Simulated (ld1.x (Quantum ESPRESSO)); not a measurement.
# Au: generating and testing an ultrasoft potential

Task: generate the file, and judge it by its errors in other configurations, its logarithmic derivatives, its ghosts and its cutoff.

The numbers are computed with ld1.x (Quantum ESPRESSO) 7.5 (LDA (PW92), scalar-relativistic, spin-unpolarised reference atom).

### 1 Settings

The settings as typed:

```
element                 : gold (Au, Z = 79)
type                    : ultrasoft
frozen core             : [Xe] 4f14
valence charge          : 11
reference configuration : 5d10 6s1 6p0
partial waves           : 6s (bound): rcut 1.95, rcutus 2.30 bohr; 6s channel at -0.1 Ry: rcut 1.95, rcutus 2.30 bohr; 6p (bound, empty): rcut 1.68, rcutus 1.78 bohr; 6p channel at 3.6 Ry: rcut 1.68, rcutus 1.78 bohr; 5d (bound): rcut 2.05, rcutus 2.15 bohr; 5d channel at 2.25 Ry: rcut 2.05, rcutus 2.15 bohr
local potential         : all-electron potential smoothed inside 2.40 bohr (lloc = -1)
core correction         : Bessel-smoothed model core inside 1.30 bohr
augmentation charge     : PSQ, inside the norm-conserving radii
```

The nodes and maxima of the atom's own shells, from an earlier all-electron run, set the scale for the radii.

All-electron outer shells of the reference configuration (LDA (PW92), scalar-relativistic, ld1.x):

| shell | level (eV) | outermost node (bohr) | outermost maximum (bohr) |
| --- | --- | --- | --- |
| 4f | -81.58 | – | 0.37 |
| 5p | -60.06 | 0.52 | 0.96 |
| 5d | -7.12 | 0.56 | 1.21 |
| 6s | -6.08 | 1.11 | 2.32 |
| 6p | -0.88 | 1.32 | 3.51 |

### 2 The generation run

Input file Au.in:

```
 &input
   title='Au', zed=79., rel=1, dft='PW', iswitch=3,
   config='[Xe] 4f14 5d10 6s1 6p0',
   nld=3, rlderiv=2.60, eminld=-3.0, emaxld=5.0, deld=0.02
 /
 &inputp
   pseudotype=3, tm=.true., lloc=-1, rcloc=2.40,
   nlcc=.true., new_core_ps=.true., rcore=1.30,
   which_augfun='PSQ', rmatch_augfun_nc=.true.,
   file_pseudopw='Au.UPF', file_wfcaegen='ae.wfc', file_wfcncgen='nc.wfc', file_beta='beta', file_chi='chi', file_wfcusgen='us.wfc'
 /
6
6S  1  0   1.00   0.00  1.95  2.30  0.0
6S  1  0   0.00  -0.10  1.95  2.30  0.0
6P  2  1   0.00   0.00  1.68  1.78  0.0
6P  2  1   0.00   3.60  1.68  1.78  0.0
5D  3  2  10.00   0.00  2.05  2.15  0.0
5D  3  2   0.00   2.25  2.05  2.15  0.0
 &test
   configts(1)='5d10 6s1 6p0'
 /
```

Launch:

```console
ld1.x < Au.in > Au.out
```

Output in Au.out (without the banner and most projector matrices):

```text
     Program LD1 v.7.5
     --------------------------- All-electron run ----------------------------

     Au
     scalar relativistic calculation

     atomic number is 79.00
     dft =PW   lsd =0 sic =0 latt =0  beta=0.20 tr2=1.0E-14
     Exchange-correlation= PW
                           (   1   4   0   0   0   0   0)
     mesh =1279 r(mesh) = 100.03820 a.u. xmin = -7.00 dx = 0.01250
     1 Ry =  13.60569312 eV, c = 137.03599908

     n l     nl                  e(Ry)          e(Ha)          e(eV)
     1 0     1S 1( 2.00)     -5933.0776     -2966.5388    -80723.6326
     2 0     2S 1( 2.00)     -1046.9154      -523.4577    -14244.0102
     2 1     2P 1( 6.00)      -905.3116      -452.6558    -12317.3925
     3 0     3S 1( 2.00)      -247.0738      -123.5369     -3361.6107
     3 1     3P 1( 6.00)      -206.0129      -103.0064     -2802.9481
     4 0     4S 1( 2.00)       -53.5786       -26.7893      -728.9746
     4 1     4P 1( 6.00)       -40.1122       -20.0561      -545.7540
     3 2     3D 1(10.00)      -162.1069       -81.0534     -2205.5763
     5 0     5S 1( 2.00)        -7.9950        -3.9975      -108.7775
     5 1     5P 1( 6.00)        -4.4144        -2.2072       -60.0606
     4 2     4D 1(10.00)       -23.9508       -11.9754      -325.8666
     4 3     4F 1(14.00)        -5.9962        -2.9981       -81.5821
     5 2     5D 1(10.00)        -0.5230        -0.2615        -7.1158
     6 0     6S 1( 1.00)        -0.4471        -0.2235        -6.0828
     6 1     6P 1( 0.00)        -0.0648        -0.0324        -0.8820

     final scf error:  8.4E-15 reached in  42 iterations

     Etot =  -38002.725966 Ry,  -19001.362983 Ha, -517053.427329 eV

     Ekin =   42520.844689 Ry,   21260.422345 Ha,  578525.564175 eV
     Encl =  -94590.573415 Ry,  -47295.286707 Ha,-1286970.314209 eV
     Eh   =   14770.611465 Ry,    7385.305732 Ha,  200964.406832 eV
     Exc  =    -703.608706 Ry,    -351.804353 Ha,   -9573.084126 eV

     normalization and overlap integrals

     s(1S/1S) =  1.000000  <r> =   0.0169  <r2> =    0.0004  r(max) =   0.0104
     s(2S/2S) =  1.000000  <r> =   0.0712  <r2> =    0.0060  r(max) =   0.0604
     s(2P/2P) =  1.000000  <r> =   0.0643  <r2> =    0.0050  r(max) =   0.0501
     s(3S/3S) =  1.000000  <r> =   0.1840  <r2> =    0.0387  r(max) =   0.1704
     s(3P/3P) =  1.000000  <r> =   0.1852  <r2> =    0.0398  r(max) =   0.1683
     s(4S/4S) =  1.000000  <r> =   0.4073  <r2> =    0.1872  r(max) =   0.3841
     s(4P/4P) =  1.000000  <r> =   0.4339  <r2> =    0.2140  r(max) =   0.4038
     s(3D/3D) =  1.000000  <r> =   0.1677  <r2> =    0.0329  r(max) =   0.1378
     s(5S/5S) =  1.000000  <r> =   0.9258  <r2> =    0.9621  r(max) =   0.8441
     s(5P/5P) =  1.000000  <r> =   1.0720  <r2> =    1.3018  r(max) =   0.9565
     s(4D/4D) =  1.000000  <r> =   0.4586  <r2> =    0.2431  r(max) =   0.4088
     s(4F/4F) =  1.000000  <r> =   0.4987  <r2> =    0.3016  r(max) =   0.3746
     s(5D/5D) =  1.000000  <r> =   1.6213  <r2> =    3.1909  r(max) =   1.2129
     s(6S/6S) =  1.000000  <r> =   2.8370  <r2> =    9.2741  r(max) =   2.3234
     s(6P/6P) =  1.000000  <r> =   4.7729  <r2> =   27.6395  r(max) =   3.5098

     ------------------------ End of All-electron run ------------------------

     --------------------- Generating US pseudopotential ---------------------

      Generating local potential from pseudized AE potential:
      Matching radius rcloc =   2.4000

      Local pseudo, rcloc= 2.412 Estimated cut-off energy=     4.33 Ry

      Computing core charge for nlcc:

       r > 1.31 : true rho core
      Core charge pseudized with two Bessel functions
      Integrated core pseudo-charge :  15.78
      Wfc-us  6S rcutus= 2.295  Estimated cut-off energy=     8.41 Ry
      Wfc-us  6S rcutus= 2.295  Estimated cut-off energy=     8.90 Ry
      Wfc-us  6P rcutus= 1.787  Estimated cut-off energy=    50.34 Ry
      Wfc-us  6P rcutus= 1.787  Estimated cut-off energy=    23.13 Ry
      Wfc-us  5D rcutus= 2.129  Estimated cut-off energy=    25.90 Ry
      Wfc-us  5D rcutus= 2.129  Estimated cut-off energy=    47.22 Ry

     Q pseudized with Bessel functions
     Expected ecutrho=     118.0244 due to l1=  1   l2=  2

     ------------------- End of pseudopotential generation -------------------

     [... the all-electron block is printed once more ...]


     Computing logarithmic derivative in   2.58396

       Warning: n=2, l=1 expected 0 nodes, found 1
       Setting wfc to zero for this iteration
       (This warning will only be printed once per wavefunction)

       Zero norm: self consistency problem; state:  3 (l=  1, j=0.0)
     Computing logarithmic derivative in   2.58396
     Computing the partial wave expansion
     R is outside the sphere for l=    0 j= 0.00
     R is outside the sphere for l=    0 j= 0.00
     R is outside the sphere for l=    1 j= 0.00
     R is outside the sphere for l=    1 j= 0.00
     R is outside the sphere for l=    2 j= 0.00
     R is outside the sphere for l=    2 j= 0.00

     ---------------------- Testing the pseudopotential ----------------------

     Au
     scalar relativistic calculation

     atomic number is 79.00   valence charge is 11.00
     dft =PW   lsd =0 sic =0 latt =0  beta=0.20 tr2=1.0E-14
     mesh =1279 r(mesh) = 100.03820 xmin = -7.00 dx = 0.01250

     n l     nl             e AE (Ry)        e PS (Ry)    De AE-PS (Ry)
     3 2     5D   1(10.00)       -0.52300       -0.52300        0.00000
     1 0     6S   1( 1.00)       -0.44708       -0.44708        0.00000
     2 1     6P   1( 0.00)       -0.06483       -0.06483        0.00000

     eps = 3.9E-15  iter =  3

     Etot =  -38002.725966 Ry,  -19001.362983 Ha, -517053.427329 eV
     Etotps =  -101.818723 Ry,     -50.909362 Ha,   -1385.314300 eV

     Ekin =      28.568067 Ry,      14.284033 Ha,     388.688350 eV
     Encl =    -149.061499 Ry,     -74.530749 Ha,   -2028.085007 eV
     Ehrt =      66.329010 Ry,      33.164505 Ha,     902.452150 eV
     Ecxc =     -48.058661 Ry,     -24.029331 Ha,    -653.871394 eV
     (Ecc =     -31.395059 Ry,     -15.697530 Ha,    -427.151543 eV)
     Epseu=       0.404360 Ry,       0.202180 Ha,       5.501602 eV

     ---------------------- End of pseudopotential test ----------------------
```

It took 3.1 s on 1 thread of Neoverse-V1, shared host. (Generation and the later configuration tests together.)

All-electron and pseudo partial waves u(r) = r·R(r), from the program's wave files:

```csv
r (bohr),6s AE,6s PS
0.115,-0.1187,0.0339
0.230,0.0713,0.0682
0.345,0.1889,0.1034
0.460,0.0106,0.1398
0.575,-0.1949,0.1776
0.690,-0.2989,0.2171
0.805,-0.2931,0.2579
0.920,-0.2108,0.3001
1.035,-0.0884,0.3431
1.150,0.0470,0.3865
1.265,0.1783,0.4296
1.380,0.2961,0.4715
1.495,0.3966,0.5114
1.610,0.4786,0.5485
1.725,0.5431,0.5818
1.840,0.5917,0.6105
1.955,0.6264,0.6338
2.070,0.6491,0.6511
2.185,0.6618,0.6620
2.300,0.6661,0.6661
2.415,0.6637,0.6637
2.530,0.6557,0.6557
2.645,0.6433,0.6433
2.760,0.6275,0.6275
2.875,0.6090,0.6090
2.990,0.5885,0.5885
```

[end of part 1 of 2]
